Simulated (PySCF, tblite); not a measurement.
# C6H9GeNS: geometry, infrared bands and NMR shifts

Aim: predict the infrared bands and NMR shifts of C6H9GeNS (`c1nscc1[C@@H]1C[CH2][GeH2]1`).

The runs use tblite 0.8.0 and PySCF 2.14.0, with density-fitted response routines of our own; the level of theory stands in each step. All values are computed, except where a source is named. Atoms count from 0, in the outputs and in this text.

## (1) The starting structure

18 atoms, charge 0, multiplicity 1; geometry from: force field or distance geometry start.

Bonds of the start (Å): C0–N1 1.30, N1–S2 1.62, S2–C3 1.68, C3–C4 1.37, C4–C5 1.49, C5–C6 1.49, C6–C7 1.50, C7–Ge8 1.93, C4–C0 1.36, Ge8–C5 1.92, C0–H9 1.11, C3–H10 1.08, C5–H11 1.13, C6–H12 1.11, C6–H13 1.12, C7–H14 1.13, C7–H15 1.11, Ge8–H16 1.54, Ge8–H17 1.55.

## (2) Optimising the geometry with GFN2-xTB

What the job is given:

```
{"job": {"kind": "relax", "xc": "GFN2-xTB", "basis": "xTB"}, "charge": 0, "multiplicity": 1}
C      1.546900     1.032900     0.422200
N      2.819100     1.211700     0.646400
S      3.664700    -0.166000     0.511500
C      2.281400    -1.034300     0.110200
C      1.170700    -0.239700     0.117000
C     -0.196800    -0.746200    -0.206000
C     -0.930500     0.018500    -1.259500
C     -1.837700     0.829500    -0.379300
Ge    -1.558000    -0.377000     1.101600
H      0.802900     1.855800     0.480300
H      2.359300    -2.092100    -0.082100
H     -0.211700    -1.853000    -0.427100
H     -0.279200     0.670700    -1.882900
H     -1.485900    -0.652600    -1.957500
H     -2.899900     0.905000    -0.753700
H     -1.524000     1.858500    -0.126100
H     -1.072700     0.248200     2.422300
H     -2.657500    -1.463600     1.251000
```

Launch:

```
$ OMP_NUM_THREADS=1 python probes_run.py task.json out
```

One launch serves the whole session: the jobs run in the order shown.

Output:

```text
step      E/eV     max force
  0    -692.70813    3.076
  1    -693.03801    1.247
  2    -693.10080    0.806
  3    -693.16412    0.526
  4    -693.19690    0.416
  5    -693.21335    0.286
  6    -693.22775    0.240
  7    -693.23727    0.210
  8    -693.24437    0.212
  9    -693.24948    0.175
 10    -693.25349    0.126
 11    -693.25596    0.098
 12    -693.25731    0.077
 13    -693.25827    0.075
 14    -693.25926    0.081
 15    -693.26023    0.077
 16    -693.26085    0.059
 17    -693.26110    0.030
 18    -693.26123    0.025
 19    -693.26136    0.039
 20    -693.26152    0.045
 21    -693.26168    0.029
 22    -693.26185    0.033
 23    -693.26202    0.031
 24    -693.26220    0.048
 25    -693.26238    0.045
 26    -693.26254    0.026
 27    -693.26269    0.030
 28    -693.26282    0.027
 29    -693.26293    0.027
 30    -693.26304    0.026
 31    -693.26314    0.026
 32    -693.26323    0.021
 33    -693.26331    0.025
 34    -693.26339    0.025
 35    -693.26350    0.029
 36    -693.26364    0.032
 37    -693.26379    0.032
 38    -693.26390    0.019
 39    -693.26397    0.020
 40    -693.26405    0.026
 41    -693.26413    0.032
 42    -693.26422    0.026
 43    -693.26427    0.014
 44    -693.26431    0.015
 45    -693.26434    0.017
 46    -693.26438    0.018
 47    -693.26441    0.015
 48    -693.26444    0.014
 49    -693.26449    0.017
 50    -693.26454    0.021
 51    -693.26459    0.017
 52    -693.26464    0.017
 53    -693.26468    0.016
 54    -693.26472    0.020
 55    -693.26476    0.019
 56    -693.26480    0.016
 57    -693.26484    0.015
 58    -693.26488    0.023
 59    -693.26492    0.022
 60    -693.26495    0.013
 61    -693.26498    0.015
 62    -693.26500    0.014
 63    -693.26503    0.022
 64    -693.26506    0.020
 65    -693.26508    0.009
```

Along the way: (not every step is listed)

```
step  energy from step 0 (eV)  largest force (eV/Å)
   0                   0.0000                3.0762
   1                  -0.3299                1.2470
   2                  -0.3927                0.8059
   3                  -0.4560                0.5260
   4                  -0.4888                0.4164
   5                  -0.5052                0.2864
   6                  -0.5196                0.2404
   7                  -0.5291                0.2105
   8                  -0.5362                0.2120
  13                  -0.5501                0.0754
  18                  -0.5531                0.0254
  23                  -0.5539                0.0314
  28                  -0.5547                0.0270
  33                  -0.5552                0.0255
  38                  -0.5558                0.0193
  43                  -0.5561                0.0145
  48                  -0.5563                0.0140
  53                  -0.5566                0.0157
  58                  -0.5567                0.0226
  60                  -0.5568                0.0127
  61                  -0.5569                0.0148
  62                  -0.5569                0.0136
  63                  -0.5569                0.0222
  64                  -0.5569                0.0199
  65                  -0.5570                0.0094
```

Distances of close pairs at the start and the end, largest changes first:

```
   bond  before (Å)  after (Å)  change (Å)
 C5–Ge8       1.923      2.018      +0.094
 C7–Ge8       1.931      1.990      +0.059
  C0–C4       1.362      1.418      +0.056
  C5–C6       1.494      1.550      +0.056
  C6–C7       1.502      1.543      +0.041
 C7–H14       1.129      1.088      -0.041
Ge8–H17       1.553      1.513      -0.040
 C5–H11       1.129      1.091      -0.038
```

The next job starts from the end point, and lists it.

## (3) Vibrational analysis with GFN2-xTB

What the job is given:

```
{"job": {"kind": "ir", "xc": "GFN2-xTB", "basis": "xTB"}, "charge": 0, "multiplicity": 1}
C      1.518265     0.993120     0.422032
N      2.772367     1.226381     0.690140
S      3.660723    -0.136311     0.561803
C      2.315571    -1.103082     0.117448
C      1.180273    -0.339788     0.077741
C     -0.182583    -0.814359    -0.247275
C     -0.932704     0.075089    -1.271342
C     -1.937265     0.854955    -0.397444
Ge    -1.564520    -0.344545     1.145589
H      0.820230     1.812770     0.474461
H      2.429881    -2.149401    -0.082030
H     -0.130664    -1.856700    -0.566051
H     -0.258338     0.722729    -1.832731
H     -1.460399    -0.554851    -1.986949
H     -2.943047     0.879558    -0.810847
H     -1.625140     1.884295    -0.229872
H     -1.072590     0.252891     2.443491
H     -2.598818    -1.396431     1.480177
```

Output:

```text
mode    cm-1     km/mol
  1      36.3      0.61
  2      79.1      0.69
  3      80.8      0.29
  4     160.1      0.14
  5     246.5      0.72
  6     318.9      2.58
  7     361.9     17.55
  8     423.0      7.12
  9     449.9      0.95
 10     475.9     20.44
 11     544.7    133.53
 12     588.4     70.01
 13     596.4     68.30
 14     643.2     25.29
 15     689.1     22.87
 16     700.8      8.63
 17     747.7     18.72
 18     752.8     27.36
 19     805.0    223.92
 20     810.1     66.19
 21     832.2     18.94
 22     854.9     20.54
 23     877.7      4.35
 24     956.6      9.02
 25     994.9     10.85
 26    1047.4      0.73
 27    1073.1      1.01
 28    1091.7     39.46
 29    1102.2     11.94
 30    1158.4      2.83
 31    1175.7      5.92
 32    1210.1      1.46
 33    1260.7      8.26
 34    1290.8      2.26
 35    1369.3     15.51
 36    1425.5     21.58
 37    1452.2      2.86
 38    1489.2      2.13
 39    1543.6     13.13
 40    1865.3    299.15
 41    1958.3    559.65
 42    2949.1     26.05
 43    2973.1     10.36
 44    2987.6     59.65
 45    2992.6     38.82
 46    3002.3     58.18
 47    3094.0     21.36
 48    3167.9      7.26
```

Which atoms move in the most intense modes:

```
cm⁻¹  km/mol                         atoms
 545   133.5            H16 48 %, H17 29 %
 588    70.0    C5 19 %, C7 17 %, H17 13 %
 596    68.3     S2 21 %, C5 16 %, C4 15 %
 805   223.9            H17 39 %, H16 37 %
 810    66.2              N1 51 %, S2 18 %
1865   299.1            H17 55 %, H16 43 %
1958   559.6            H16 55 %, H17 43 %
2988    59.6  H15 39 %, H12 38 %, H14 14 %
```

## (4) Nuclear shieldings: PBE0/pcSseg-1

Settings changed since step 3:

```diff
@@ -1,2 +1,2 @@
-{"job": {"kind": "ir", "xc": "GFN2-xTB", "basis": "xTB"}, "charge": 0, "multiplicity": 1}
+{"job": {"kind": "nmr", "xc": "PBE0", "basis": "pcSseg-1"}, "charge": 0, "multiplicity": 1}
 C      1.518265     0.993120     0.422032
```

Level: GIAO PBE0/pcSseg-1 NMR shielding, non-relativistic, gas phase.

Output:

```text
coarse grid: 72184 points
cycle   1  E = -2762.8499160819  dE =  8.695e-01  |g| = 9.344e-01  |ddm| = 4.346e+00
cycle   2  E = -2762.7768141426  dE =  7.310e-02  |g| = 1.049e+00  |ddm| = 1.365e+00
cycle   3  E = -2762.9281934376  dE = -1.514e-01  |g| = 1.873e-01  |ddm| = 9.777e-01
cycle   4  E = -2762.9356412685  dE = -7.448e-03  |g| = 9.123e-02  |ddm| = 2.820e-01
cycle   5  E = -2762.9374916421  dE = -1.850e-03  |g| = 1.687e-02  |ddm| = 1.029e-01
cycle   6  E = -2762.9375611716  dE = -6.953e-05  |g| = 6.829e-03  |ddm| = 2.509e-02
cycle   7  E = -2762.9375706530  dE = -9.481e-06  |g| = 2.656e-03  |ddm| = 8.432e-03
final grid: 151376 points
cycle   8  E = -2762.9376078451  dE =  4.990e-06  |g| = 5.326e-03  |ddm| = 7.499e-03
cycle   9  E = -2762.9375852602  dE =  2.258e-05  |g| = 1.109e-02  |ddm| = 1.540e-02
cycle  10  E = -2762.9376144960  dE = -2.924e-05  |g| = 5.512e-04  |ddm| = 1.064e-02
cycle  11  E = -2762.9376145744  dE = -7.842e-08  |g| = 9.597e-05  |ddm| = 6.089e-04
cycle  12  E = -2762.9376145765  dE = -2.057e-09  |g| = 2.166e-05  |ddm| = 1.191e-04
cycle  13  E = -2762.9376145766  dE = -1.187e-10  |g| = 3.986e-06  |ddm| = 2.568e-05
converged SCF energy = -2762.9376145766

GIAO shielding tensors (ppm)
atom      isotropic    diamagn.    paramagn.     s11        s22        s33       span
  0 C       28.045     249.920    -221.876    -56.657     23.748    117.044    173.701
  1 N      -86.738     327.898    -414.636   -353.043   -136.381    229.210    582.254
  2 S      123.245    1056.661    -933.416    -76.967    220.473    226.230    303.197
  3 C       38.737     252.784    -214.047    -51.043     35.667    131.587    182.630
  4 C       37.570     255.195    -217.625    -36.075     11.897    136.890    172.965
  5 C      150.855     244.711     -93.856    128.260    152.564    171.740     43.481
  6 C      152.026     248.280     -96.254    127.333    152.156    176.590     49.258
  7 C      170.256     251.017     -80.761    143.058    172.067    195.643     52.585
  8 Ge    1427.066    2756.171   -1329.106   1327.152   1406.933   1547.112    219.960
  9 H       22.805      31.187      -8.382     19.033     21.518     27.863      8.830
 10 H       23.903      31.725      -7.822     21.837     23.029     26.843      5.005
 11 H       27.993      32.913      -4.920     21.988     28.171     33.820     11.832
 12 H       29.462      30.921      -1.458     26.021     28.124     34.242      8.221
 13 H       28.672      31.332      -2.660     24.243     27.811     33.961      9.718
 14 H       29.672      29.652       0.020     25.629     26.100     37.287     11.658
 15 H       29.294      30.279      -0.985     25.782     26.852     35.248      9.467
 16 H       26.994      28.935      -1.941     20.817     23.183     36.982     16.164
 17 H       26.469      29.363      -2.895     20.602     21.333     37.471     16.869
```

It took 2 min on 1 thread of Arm Neoverse N1, shared host; peak memory 1.1 GiB.

The references, computed at this level on geometries of the same kind, shield at (ppm): 1H TMS 31.72, 13C TMS 186.9, 15N NH3 267.7, 33S CS2 504, 73Ge GeMe4 1331. Their shielding less the atom's gives the shift. The references are single molecules in the gas phase, so shifts against H2O, NH3, PH3, H3PO4 or CFCl3 are not on the usual liquid scales and can be off by tens of ppm.

```
atoms                                                  environment  σ (ppm)  δ (ppm)
   C0                          aromatic CH next to a ring nitrogen     28.0    158.9
   C4                                  substituted aromatic carbon     37.6    149.4
   C3                          aromatic CH next to the ring sulfur     38.7    148.2
   C5                     sp3 CH bonded to Ge, on an aromatic ring    150.9     36.1
   C6                                            sp3 CH2 in a ring    152.0     34.9
   C7                                         sp3 CH2 bonded to Ge    170.3     16.7
   H9           hydrogen on an aromatic CH next to a ring nitrogen    22.80     8.91
  H10           hydrogen on an aromatic CH next to the ring sulfur    23.90     7.81
  H17  hydrogen on a germanium bonded to 2 C, in a 4-membered ring    26.47     5.25
  H16  hydrogen on a germanium bonded to 2 C, in a 4-membered ring    26.99     4.72
  H11      hydrogen on an sp3 CH bonded to Ge, on an aromatic ring    27.99     3.72
  H13                             hydrogen on an sp3 CH2 in a ring    28.67     3.05
  H15                          hydrogen on an sp3 CH2 bonded to Ge    29.29     2.42
  H12                             hydrogen on an sp3 CH2 in a ring    29.46     2.25
  H14                          hydrogen on an sp3 CH2 bonded to Ge    29.67     2.04
   N1                           pyridine-type nitrogen of an azole    -86.7    354.5
   S2                                         aromatic ring sulfur      123      380
  Ge8           germanium bonded to 2 C, 2 H, in a 4-membered ring     1427      -96
```

Charges from the same density, by scheme (e):

```
atoms  Mulliken    IAO  Hirshfeld  ESP fit
   C0      0.18  -0.05      -0.01     0.26
   N1     -0.47  -0.45      -0.20    -0.48
   S2      0.41   0.50       0.16     0.22
   C3     -0.26  -0.34      -0.09    -0.40
   C4     -0.13  -0.05      -0.03     0.10
   C5     -0.44  -0.33      -0.10    -0.29
   C6     -0.12  -0.25      -0.07     0.00
   C7     -0.44  -0.50      -0.15    -0.35
  Ge8      0.43   0.59       0.34     0.34
```

Mayer bond orders: C0–N1 1.60, N1–S2 1.19, S2–C3 1.18, C3–C4 1.54, C4–C5 0.93, C5–C6 0.96, C6–C7 0.97, C7–Ge8 0.96, C4–C0 1.24, Ge8–C5 0.89.

Ring of atoms C0, N1, S2, C3, C4: NICS(0) -12.4, NICS(1) -11.7, NICS(1)zz -28.3 ppm (means of both faces).

Ring of atoms C5, C6, C7, Ge8: NICS(0) 2.4, NICS(1) 1.2, NICS(1)zz 5.9 ppm (means of both faces).

Orbitals, density, ELF and potential are computed afterwards from the orbital file.

Frontier orbitals at PBE0/pcSseg-1, with the share of their density that lies nearest to each atom:

```
orbital  energy (eV)                                   lies on
   HOMO        -6.86  S2 21 %; C4 19 %; C3, C5 about 12 % each
   LUMO        -0.80                 N1 23 %; C3 21 %; S2 21 %
```

ELF in a plane through or near 9 of the atoms.

Ten even steps from '0' (0.00) to '9' (1.00):
```
0000000000000000000000000000
0000000000000000000000000000
0000000110000000000000000000
0000004651005400011000000000
0000027873039910599500000000
0000027985289940999810000000
0001115538579920999721000000
0026656768216300687667400000
0159822733574000432599810000
0169747411665211453799810000
0048843857568755135455200000
0014545742849346201100000000
0001102633535426200000000000
0000003998305996100000000000
0000007999208997000000000000
0000005998106995000000000000
0000000562001440000000000000
0000000000000000000000000000
0000000000000000000000000000
0000000000000000000000000000
```
The map spans 12.6 Å across and 9.0 Å up, centred on the molecule. Atoms in the plane (x, y in Å): C0 (-1.4, 1.2), S2 (-3.7, 0.3), C3 (-2.4, -0.8), C4 (-1.2, -0.2), C5 (0.1, -0.8), C7 (2.1, 0.6), H9 (-0.7, 1.9), H10 (-2.6, -1.9), H15 (1.8, 1.7).

On the surface of density 0.002 e/bohr³ the electrostatic potential runs from -1.71 V near N1 to 1.21 V near H10.

## (5) What came out

| quantity | value |
| --- | --- |
| strongest single infrared mode (GFN2-xTB) | 1958 cm⁻¹, 560 km/mol |
| zero-point energy (GFN2-xTB) | 81.1 kcal/mol |
| 13C shifts against TMS (PBE0/pcSseg-1) | 158.9, 149.4, 148.2, 36.1, 34.9, 16.7 ppm |
| 1H shifts against TMS (PBE0/pcSseg-1) | 8.91, 7.81, 5.25, 4.72, 3.72, 3.05, 2.42, 2.25, 2.04 ppm |
| 15N shifts against NH3 (PBE0/pcSseg-1) | 354.5 ppm |
| 33S shifts against CS2 (PBE0/pcSseg-1) | 380 ppm |
| 73Ge shifts against GeMe4 (PBE0/pcSseg-1) | -96 ppm |
| surface potential, least and greatest | -1.71 V and 1.21 V |

The optimisation took 65 steps and gained 0.557 eV; among the close pairs (by a distance rule), C5–Ge8 changed most, from 1.923 to 2.018 Å. All 48 modes are real, so the xTB geometry is a minimum. The strongest single mode, at 1958 cm⁻¹, moves mainly H16 and H17. Unscaled tight-binding wavenumbers are off by several per cent, some by more. Its intensities can rank the bands wrongly. At PBE0/pcSseg-1: The largest span, 582 ppm, is at N1, where the paramagnetic term is -415 ppm. NICS(1)zz of -28 ppm above the planar ring from C0 marks a diatropic (aromatic) ring current. At PBE0/pcSseg-1, counted by nearest atom on the grid, the HOMO lies on S2 21 %; C4 19 %, the LUMO on N1 23 %; C3 21 %. Spin-orbit coupling is left out, which matters for shieldings and couplings at and beside the heavy atoms.
